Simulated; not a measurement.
# GaIr4Ru: from a guess to a relaxed structure, part 2 of 2

Where does this trial cell of GaIr4Ru go when cell and atoms are let free?

DFT PBE, scalar-relativistic, plane waves, PAW.

### 4 Spin check on a coarse mesh

Contents of input.yaml:

```yaml
crystal:
  lattice:
    - [0.0, 3.6315217485, 3.6315217485]
    - [3.6315217485, 0.0, 3.6315217485]
    - [3.6315217485, 3.6315217485, 0.0]
  atoms:
    - { symbol: Ga, position: [0.25, 0.25, 0.25] }
    - { symbol: Ru, position: [0.0, 0.0, 0.0], spin: 1.0 }
    - { symbol: Ir, position: [0.6252015535, 0.6252015535, 0.1243953394], spin: 1.0 }
    - { symbol: Ir, position: [0.6252015535, 0.1243953394, 0.6252015535], spin: 1.0 }
    - { symbol: Ir, position: [0.1243953394, 0.6252015535, 0.6252015535], spin: 1.0 }
    - { symbol: Ir, position: [0.6252015535, 0.6252015535, 0.6252015535], spin: 1.0 }
basis:
  ecutwfc: 420
kpoints:
  mp_grid: { grid: [4, 4, 4] }
hamiltonian:
  xc: pbe
scf:
  occupations: { method: gaussian, width: 0.1 }
  lower_state_search: "off"
output:
  forces: true
  stress: true
  eigenvalues: true
  populations: true
magnetization:
  spin_polarized: true
```

Run with:

```
dft run input.yaml --threads 1 --pin off --max-ram 2560MiB --backend cpu --events-out ev --progress --plain --runs-dir out
```

What it wrote, cut to the lines that bear on the results:

```text
[...]
SCF converged after 20 iterations
Magnetization: 2.1506 μB (49.5753 up, 47.4247 down)
Absolute magnetization: 2.3507 μB (∫|ρ↑−ρ↓|, with the PAW one-centre terms)
Spin contamination: 0.1583 ħ² per cell (⟨S²⟩ above its minimum at these occupations)
Per-site moments (μB) at R_I (Å): [(-0.034904203299794934, 1.2422607365591376), (1.5066215939823335, 1.241896598142267), (0.1619073140009896, 1.057539921279766), (0.16190731400098937, 1.057539921279766), (0.16190731400098943, 1.057539921279766), (0.16190731400098932, 1.057539921279766)]
Free energy (F): -57399.377179 eV
[...]
E sigma→0 (E₀):  -57399.355305 eV
Entropy (-TS):   -0.043748 eV (-7.291 meV/atom)
Fermi energy:    20.114964 eV
[...]
--- Forces (eV/Å), atoms counted from 1 ---
  atom   1  Ga     0.00000000    -0.00000000    -0.00000000
  atom   2  Ru    -0.00000000     0.00000000     0.00000000
  atom   3  Ir     0.04303299     0.04303299    -0.04303299
  atom   4  Ir     0.04303299    -0.04303299     0.04303299
  atom   5  Ir    -0.04303299     0.04303299     0.04303299
  atom   6  Ir    -0.04303299    -0.04303299    -0.04303299
[...]
--- Stress (GPa, compression-positive) ---
        1.486843      -0.000000       0.000000
        0.000000       1.486843      -0.000000
        0.000000      -0.000000       1.486843
  P = ⅓ Tr σ = 1.4868 GPa (14.868 kbar)
--- Band table (eV; the first three rows and the last of 16) ---
[...]
--- Löwdin populations: 6 sites ---
  site symbol       q [e]    m [muB]
     0     Ga     13.5716    -0.0617
     1     Ru     15.7953     1.5423
     2     Ir     16.7322     0.1755
     3     Ir     16.7322     0.1755
     4     Ir     16.7322     0.1755
     5     Ir     16.7322     0.1755
  spilling = 0.007262 (of n_electrons = 97.000000)
```

Run time: 8.9 s. Hardware: 1 thread of Intel Xeon 6975P-C (Granite Rapids), shared host; peak memory 0.43 GiB.

Site by site:

```csv
atom,moment in the atom's sphere (μB),Löwdin electrons
Ga1,-0.03,13.57
Ru2,1.51,15.80
Ir3,0.16,16.73
Ir4,0.16,16.73
Ir5,0.16,16.73
Ir6,0.16,16.73
```

The Löwdin counts miss 0.70 of the 97 electrons, which the atomic orbitals do not span, so they are no charges.

The same cell is solved with trial moments on Ir and Ru. The largest site moment that stays is 1.51 μB and the cell's total 2.15 μB. The workflow keeps spin only above 0.25 μB on a site, so spin is kept from here on.

### 5 Final relaxation

The end of the coarse run is made exact in the group found at a tolerance of 0.06 Å and reduced to its primitive cell.

Contents of input.yaml:

```yaml
crystal:
  lattice:
    - [0.0, 3.6315217485, 3.6315217485]
    - [3.6315217485, 0.0, 3.6315217485]
    - [3.6315217485, 3.6315217485, 0.0]
  atoms:
    - { symbol: Ga, position: [0.25, 0.25, 0.25] }
    - { symbol: Ru, position: [0.0, 0.0, 0.0], spin: 1.66 }
    - { symbol: Ir, position: [0.6252015535, 0.6252015535, 0.1243953394], spin: 0.18 }
    - { symbol: Ir, position: [0.6252015535, 0.1243953394, 0.6252015535], spin: 0.18 }
    - { symbol: Ir, position: [0.1243953394, 0.6252015535, 0.6252015535], spin: 0.18 }
    - { symbol: Ir, position: [0.6252015535, 0.6252015535, 0.6252015535], spin: 0.18 }
basis:
  ecutwfc: 420
kpoints:
  mp_grid: { grid: [10, 10, 10] }
hamiltonian:
  xc: pbe
scf:
  occupations: { method: gaussian, width: 0.1 }
output:
  forces: true
  stress: true
  eigenvalues: true
  populations: true
magnetization:
  spin_polarized: true
relax:
  adjacent_minimum: "off"
  f_tol: 0.01
  max_steps: 80
  cell: { stress_tol: 0.05 }
```

Run with:

```
dft run input.yaml --threads 1 --pin off --max-ram 2560MiB --backend cpu --events-out ev --progress --plain --runs-dir out
```

What it wrote:

```text
Warning: RAYON_NUM_THREADS=1 ignored (pool sized by the plan → 1); use --threads N
Engine: dft, x86_64-unknown-linux-gnu
Pseudopotentials: kind: paw
Pseudopotential: Ga, paw, valence charge 13, recommended cutoff 420 eV (normal), Ga.paw
Pseudopotential: Ru, paw, valence charge 16, recommended cutoff 420 eV (normal), Ru.paw
Pseudopotential: Ir, paw, valence charge 17, recommended cutoff 420 eV (normal), Ir.paw
Functional definition: PBE
  parameter kappa = 0.804
  parameter beta = 0.06672455060314922
  exchange = pbe_x(kappa = kappa, mu = beta*pi^2/3)
  correlation = pbe_c(beta = beta)
Crystal: 6 atoms, lattice volume = 95.785 Å³
Basis set: ecut = 420 eV, 1893 PW (Γ), exchange–correlation on 72×72×72 points (8 copies of the dense FFT grid, shifted against one another)
Bands: 60, of which v1, the nominal top of the filled ones, is band 49 counted from 1 (48 counted from 0)
Symmetry: 24 space group operations
Space group: F-43m (ITA 216), of the structure as read, at distance tolerance 4.6e-5 Å
Magnetic group: BNS 216.74 (UNI 1576), of the structure as read, at distance tolerance 4.6e-5 Å
k-points: 47 of 1000 (time reversal used)
Non-local potential: Ga, projectors of the file, l = 0: 2, l = 1: 2, l = 2: 3, l = 3: 1
Non-local potential: Ru, projectors of the file, l = 0: 3, l = 1: 2, l = 2: 2, l = 3: 1
Non-local potential: Ir, projectors of the file, l = 0: 3, l = 1: 2, l = 2: 2, l = 3: 1
PAW form: soft (Blöchl's): semilocal exchange-correlation on the pseudo side does not see the compensation charge
PAW one-centre angular grid: Ga, 590 points (default); XC on 64 Gauss nodes
PAW one-centre angular grid: Ru, 590 points (default); XC on 64 Gauss nodes
PAW one-centre angular grid: Ir, 590 points (default); XC on 64 Gauss nodes
Initial density: superposition of atomic densities (chi_scale 0.1, normalization cell)
Starting moments: Σ|m| = 2.38 μB on 5 of 6 sites
Initial wavefunctions: pseudopotential atomic-orbital guess
Functional: x = pbe(κ = 0.804, μ = 0.2195149727645171), c = pbe(β = 0.06672455060314922)
SCF iter   1: F=—  HF=-57398.980433 eV  |F-HF|=—  |Δ(HF+E_count)|=         —  Δρ=2.97e-2 (↑2.87e-2 ↓2.97e-2)  dr2=4.47e0  dr2_m=1.65e-2  M=2.137 μB ∫|m|=2.189 μB  β_m=0.30  ethr=3.10e-3  ⟨swp⟩=5.4  Hψ=17343  notcnv=0  defer=18
Mixer restart at iter 1: flushing history
preconditioner: auto → Kerker (q_TF=auto, 2.734 Å⁻¹)  [metal: Δε(μ)=0.006 eV  Ē_g=8.721 eV  σ=0.100 eV  W_gap=0.04  n_scr=26 (ndim 8)  ℏωp=28.6 eV  f_vac=0.000  D(μ)=8.22/eV (n_scr^D=112)]
spin=Collinear: Kerker preconditioning applied to the charge; magnetization (m = ρ↑ − ρ↓) channel mixes plain (no charge-response kernel on spin).
SCF iter   2: F=—  HF=-57399.068096 eV  |F-HF|=—  |Δ(HF+E_count)|=   8.77e-2  Δρ=2.19e-2 (↑1.99e-2 ↓2.19e-2)  dr2=2.55e0  dr2_m=1.15e-2  M=2.160 μB ∫|m|=2.225 μB  β_m=0.64  ethr=3.10e-3  ⟨swp⟩=2.0  Hψ=7106  notcnv=0  defer=322
SCF iter   3: F=—  HF=-57399.461876 eV  |F-HF|=—  |Δ(HF+E_count)|=   3.94e-1  Δρ=7.68e-3 (↑7.68e-3 ↓5.54e-3)  dr2=3.22e-1  dr2_m=4.37e-3  M=2.263 μB ∫|m|=2.360 μB  β_m=0.81  ethr=2.63e-3  ⟨swp⟩=2.0  Hψ=9295  notcnv=0  defer=345
SCF iter   4: F=—  HF=-57399.442711 eV  |F-HF|=—  |Δ(HF+E_count)|=   1.92e-2  Δρ=3.31e-3 (↑3.23e-3 ↓3.31e-3)  dr2=2.79e-2  dr2_m=5.32e-4  M=2.331 μB ∫|m|=2.431 μB  β_m=0.68  ethr=3.32e-4  ⟨swp⟩=2.1  Hψ=10808  notcnv=0  defer=333
SCF iter   5: F=—  HF=-57399.421656 eV  |F-HF|=—  |Δ(HF+E_count)|=         —  Δρ=3.21e-3 (↑3.06e-3 ↓3.21e-3)  dr2=1.37e-2  dr2_m=6.61e-3  M=2.560 μB ∫|m|=2.658 μB  β_m=0.68  ethr=2.88e-5  ⟨swp⟩=2.0  Hψ=9491  notcnv=0  defer=333
Mixer restart at iter 5: flushing history
SCF iter   6: F=—  HF=-57399.421287 eV  |F-HF|=—  |Δ(HF+E_count)|=   3.69e-4  Δρ=1.81e-3 (↑1.81e-3 ↓1.80e-3)  dr2=4.14e-3  dr2_m=2.29e-3  M=2.619 μB ∫|m|=2.721 μB  β_m=0.84  ethr=1.42e-5  ⟨swp⟩=2.6  Hψ=8214  notcnv=0  defer=333
SCF iter   7: F=—  HF=-57399.420854 eV  |F-HF|=—  |Δ(HF+E_count)|=   4.33e-4  Δρ=7.55e-4 (↑5.17e-4 ↓7.55e-4)  dr2=1.01e-3  dr2_m=1.47e-4  M=2.694 μB ∫|m|=2.803 μB  β_m=0.68  ethr=4.26e-6  ⟨swp⟩=2.0  Hψ=8347  notcnv=0  defer=333
SCF iter   8: F=—  HF=-57399.420228 eV  |F-HF|=—  |Δ(HF+E_count)|=   6.26e-4  Δρ=4.74e-4 (↑1.78e-4 ↓4.74e-4)  dr2=3.65e-4  dr2_m=6.20e-5  M=2.706 μB ∫|m|=2.815 μB  β_m=0.84  ethr=1.04e-6  ⟨swp⟩=2.0  Hψ=7046  notcnv=0  defer=333
SCF iter   9: F=—  HF=-57399.420470 eV  |F-HF|=—  |Δ(HF+E_count)|=   2.42e-4  Δρ=2.66e-4 (↑2.04e-4 ↓2.66e-4)  dr2=7.95e-5  dr2_m=4.02e-5  M=2.712 μB ∫|m|=2.822 μB  β_m=0.92  ethr=3.76e-7  ⟨swp⟩=2.0  Hψ=8751  notcnv=0  defer=333
SCF iter  10: F=—  HF=-57399.420447 eV  |F-HF|=—  |Δ(HF+E_count)|=   2.24e-5  Δρ=2.77e-5 (↑2.52e-5 ↓2.77e-5)  dr2=7.29e-6  dr2_m=3.05e-8  M=2.719 μB ∫|m|=2.830 μB  β_m=0.92  ethr=8.19e-8  ⟨swp⟩=2.0  Hψ=8144  notcnv=0  defer=333
SCF iter  11: F=—  HF=-57399.420446 eV  |F-HF|=—  |Δ(HF+E_count)|=   1.26e-6  Δρ=9.03e-6 (↑5.76e-6 ↓9.03e-6)  dr2=8.84e-8  dr2_m=2.78e-8  M=2.719 μB ∫|m|=2.829 μB  β_m=0.96  ethr=7.51e-9  ⟨swp⟩=1.6  Hψ=5781  notcnv=0  defer=333
SCF iter  12: F=—  HF=-57399.420446 eV  |F-HF|=—  |Δ(HF+E_count)|=   3.14e-8  Δρ=2.94e-6 (↑2.12e-6 ↓2.94e-6)  dr2=2.55e-8  dr2_m=2.83e-9  M=2.719 μB ∫|m|=2.829 μB  β_m=0.98  ethr=9.11e-11  ⟨swp⟩=2.0  Hψ=9862  notcnv=0  defer=333
SCF iter  13: F=-57399.420446 eV  HF=-57399.420446 eV  |F-HF|=1.09e-10  |Δ(HF+E_count)|=   3.26e-9  Δρ=2.90e-7 (↑2.90e-7 ↓2.68e-7)  dr2=2.30e-10  dr2_m=7.44e-12  M=2.719 μB ∫|m|=2.829 μB  ethr=2.63e-11  ⟨swp⟩=7.9  Hψ=18699  notcnv=0
SCF 1 converged in 13 iterations: F = -57399.420446 eV  dr2 = 2.30e-10
relax step   1: F+E_penalty+E_count = -57399.42044623 eV  Δ(F+E_penalty+E_count) = +0.000e0 eV  max|allowed force component| = 8.746e-2 eV/Å  Δτ_max = 0.0000 Å  P = +2.015 GPa  Ω = 95.785 Å³  (13 SCF iters, dr2 threshold 1.00e-7 eV, accepted)
[... 20 lines left out ...]
relax step   2: F+E_penalty+E_count = -57399.41686009 eV  Δ(F+E_penalty+E_count) = +3.586e-3 eV  max|allowed force component| = 5.147e-2 eV/Å  Δτ_max = 0.0042 Å  P = -2.421 GPa  Ω = 97.758 Å³  energy of the carried Pulay correction = -9.773e-4 eV  (11 SCF iters, dr2 threshold 6.00e-7 eV, rejected (line search))
[... 20 lines left out ...]
relax step   3: F+E_penalty+E_count = -57399.42614317 eV  Δ(F+E_penalty+E_count) = -5.697e-3 eV  max|allowed force component| = 4.868e-3 eV/Å  Δτ_max = 0.0024 Å  P = -0.064 GPa  Ω = 96.678 Å³  energy of the carried Pulay correction = -4.452e-4 eV  (15 SCF iters, accepted)
[... 11 lines left out ...]
relax step   4: F+E_penalty+E_count = -57399.42616555 eV  Δ(F+E_penalty+E_count) = -2.238e-5 eV  max|allowed force component| = 2.536e-6 eV/Å  Δτ_max = 0.0001 Å  P = -0.000 GPa  Ω = 96.650 Å³  energy of the carried Pulay correction = -4.311e-4 eV  (6 SCF iters, dr2 threshold 1.04e-8 eV, accepted)
[... 15 lines left out ...]
relax step   5: F+E_penalty+E_count = -57399.42657218 eV  Δ(F+E_penalty+E_count) = -4.066e-4 eV  max|allowed force component| = 5.827e-6 eV/Å  Δτ_max = 0.0000 Å  P = -0.006 GPa  Ω = 96.650 Å³  stress off target by 6.18e-3 GPa  SCF on the basis re-selected at this cell (its energy is not comparable with the rows above)  (10 SCF iters)
basis re-selected at this cell: Δ(F+E_penalty+E_count) = -4.066e-4 eV, ΔP = -0.006 GPa vs the last step (what re-selecting the basis moved, of the pressure what is left beyond the Pulay correction that the steps carried, after the strain that the cell walked since its last selection, with what the two solves' SCF thresholds leave and, on support functions, any second-order correction that the steps lacked; it is no measure of the basis error at this ecutwfc). This SCF's stress stands 6.18e-3 GPa from its target on what of the cell is left free (relax.cell.stress_tol is 5.00e-2 GPa) and its largest allowed force component is 5.83e-6 eV/Å (relax.f_tol is 1.00e-2 eV/Å): within both
SCF converged after 10 iterations
Magnetization: 2.8090 μB (49.9045 up, 47.0955 down)
Absolute magnetization: 2.9202 μB (∫|ρ↑−ρ↓|, with the PAW one-centre terms)
Spin contamination: 0.1369 ħ² per cell (⟨S²⟩ above its minimum at these occupations)
Per-site moments (μB) at R_I (Å): [(-0.015558441409675586, 1.2458061856712017), (1.7849789703662007, 1.2458077226796982), (0.23517663663416277, 1.062420531068686), (0.2351766366341632, 1.062420531068686), (0.23517663663416258, 1.062420531068686), (0.23517663663416272, 1.0624205310686863)]
Free energy (F): -57399.426572 eV
Harris-Foulkes:  -57399.426572 eV  (|F-HF|=0.00e0)
Internal energy: -57399.383792 eV  (E = F + TS)
E sigma→0 (E₀):  -57399.405182 eV
Entropy (-TS):   -0.042780 eV (-7.130 meV/atom)
Fermi energy:    19.838413 eV
--- Per-component energies (eV) ---
  E_band       = -711.341536
  E_kinetic    = 3119.112896
  E_local      = -8503.191783  (includes V_loc(G=0)·N_el)
  E_nonlocal   = 1068.994990
  E_hartree    = 3333.248482
  E_xc         = -1325.680580
  E_vxc        = -1489.817597  (∫ρ·V_xc dr)
  E_paw        = -42351.072566  (= ΣΔE_a)
  E_vpaw       = -1572.937048  (= ΣTr[D̂ρ^β])
  E_aug_tail   = -0.000037  (compensation charges beyond the density's cutoff)
  E_ewald      = -12740.795195
  E_smearing   = -0.042780  (= −TS)
  E_closure    = 0.000000  (closes the sum)
  Σ components = -57399.426572   (vs F -57399.426572, Δ=0.00e0)
--- Forces (eV/Å), atoms counted from 1 ---
  atom   1  Ga     0.00000000    -0.00000000     0.00000000
  atom   2  Ru    -0.00000000     0.00000000     0.00000000
  atom   3  Ir     0.00000583     0.00000583    -0.00000583
  atom   4  Ir     0.00000583    -0.00000583     0.00000583
  atom   5  Ir    -0.00000583     0.00000583     0.00000583
  atom   6  Ir    -0.00000583    -0.00000583    -0.00000583
  max |Σ_I F_I| component: 8.79e-17 eV/Å
--- Stress (GPa, compression-positive) ---
       -0.006176       0.000000       0.000000
        0.000000      -0.006176       0.000000
        0.000000       0.000000      -0.006176
  P = ⅓ Tr σ = -0.0062 GPa (-0.062 kbar)
--- Band table (eV; the first three rows and the last of 94) ---
  k-point 0 ↑: bands = ["-72.5183", "-72.4273", "-72.4273", "-72.4273", "-53.5068", "-30.3435", "-29.6748", "-29.6748", "-29.6748", "-29.4308", "-29.4308", "-29.0758", "-29.0758", "-29.0758", "-29.0452", "-29.0452", "-29.0452", "-23.5205", "-23.5205", "-23.5205", "4.5951", "4.5951", "4.5951", "4.5966", "4.5966", "9.5078", "11.5398", "13.3105", "13.3105", "13.3105", "14.4973", "14.4973", "14.4973", "14.8107", "14.8107", "17.2007", "17.2007", "17.2683", "17.2683", "17.2683", "18.8544", "19.1506", "19.1506", "19.1506", "19.2976", "19.2976", "19.2976", "19.6738", "19.6738", "21.5565", "21.5565", "21.5565", "21.9377", "22.4155", "22.4155", "22.4155", "25.5513", "25.5513", "25.5513", "25.7737"]
[... 3 lines left out ...]
--- Relaxed structure (4 steps of the walk, 3 accepted, 1 SCFs on fresh bases) ---
  F+E_penalty+E_count = -57399.42657218 eV   max|allowed force component| = 5.827e-6 eV/Å   (the final SCF, on the basis selected at the relaxed cell)
  cell:  # Å, volume = 96.6499 Å³
    - [-4.080896008362248e-34, 3.6424235620410315, 3.6424235620410315]
    - [3.6424235620410315, -1.2235172520256192e-33, 3.6424235620410315]
    - [3.6424235620410315, 3.6424235620410315, -1.6303508851802662e-33]
  atoms:
    - { symbol: Ga, position: [0.25000000000000006, 0.25000000000000006, 0.25000000000000006] }
    - { symbol: Ru, position: [-5.786143498518274e-18, -5.786143498518274e-18, -5.779923641713219e-18] }
    - { symbol: Ir, position: [0.6249991518000942, 0.6249991518000942, 0.12500254459971738] }
    - { symbol: Ir, position: [0.6249991518000942, 0.12500254459971738, 0.6249991518000941] }
    - { symbol: Ir, position: [0.12500254459971738, 0.6249991518000942, 0.6249991518000941] }
    - { symbol: Ir, position: [0.6249991518000942, 0.6249991518000942, 0.6249991518000942] }
--- Löwdin populations: 6 sites ---
  site symbol       q [e]    m [muB]
     0     Ga     13.5674    -0.0314
     1     Ru     15.7516     1.8247
     2     Ir     16.7475     0.2601
     3     Ir     16.7475     0.2601
     4     Ir     16.7475     0.2601
     5     Ir     16.7475     0.2601
  spilling = 0.007125 (of n_electrons = 97.000000)
```

Wall time 2.7 min (1 thread of Intel Xeon 6975P-C (Granite Rapids), shared host); peak memory 0.69 GiB.

Relaxation path:

| step | energy from step 1 (eV/cell) | largest force component (eV/Å) | pressure (GPa) | volume (Å³) |
| --- | --- | --- | --- | --- |
| 1 | 0.0000 | 0.0875 | 2.01 | 95.78 |
| 2 | 0.0036 | 0.0515 | -2.42 | 97.76 |
| 3 | -0.0057 | 0.0049 | -0.06 | 96.68 |
| 4 | -0.0057 | 0.0000 | 0.00 | 96.65 |
| 5 | -0.0061 | 0.0000 | -0.01 | 96.65 |

Step 1 is the start. Step 5 repeats the geometry before it on a plane-wave basis chosen anew for that cell, so its energy need not be comparable with the rows above. Step 2 was tried and not accepted.

Lengths and angles in the start's conventional setting:

|  | before | after | change |
| --- | --- | --- | --- |
| a (Å) | 7.263 | 7.285 | +0.3 % |
| b (Å) | 7.263 | 7.285 | +0.3 % |
| c (Å) | 7.263 | 7.285 | +0.3 % |
| volume (Å³/atom) | 15.96 | 16.11 | +0.9 % |
| shortest distance (Å) | 2.564 | 2.576 | +0.5 % |
| space group (0.01 Å) | F-43m | F-43m | same |

Forces and stress were held to the start's 24 operations: a distortion of lower symmetry was not tested.

Per atom:

```csv
atom,moment in the atom's sphere (μB),Löwdin electrons
Ga1,-0.02,13.57
Ru2,1.78,15.75
Ir3,0.24,16.75
Ir4,0.24,16.75
Ir5,0.24,16.75
Ir6,0.24,16.75
```

The Löwdin counts miss 0.69 of the 97 electrons, which the atomic orbitals do not span, so they are no charges.

### 6 Results

The summary covers parts 1 to 2. Changes of volume or cell count from the first structure of part 1.

```
                              quantity                                                                      value
symmetry at the end (tolerance 0.05 Å)                                                space group F-43m (No. 216)
                     conventional cell  a = 7.285 Å, b = 7.285 Å, c = 7.285 Å, α = 90.00°, β = 90.00°, γ = 90.00°
                                volume                                                              16.11 Å³/atom
              energy over the elements                                                              +0.59 eV/atom
                       gap on the mesh                                                               none (metal)
                          total moment                                                               2.81 μB/cell
```

In words: The space group F-43m (No. 216) is kept, and the volume per atom grows by 15.0 % from the first guess. With a positive formation energy it can't be a ground state. No finished test with a distortion of lower symmetry is shown, so the end may be a saddle point. The runs treat Ir without spin-orbit coupling. Other magnetic orders were not searched.
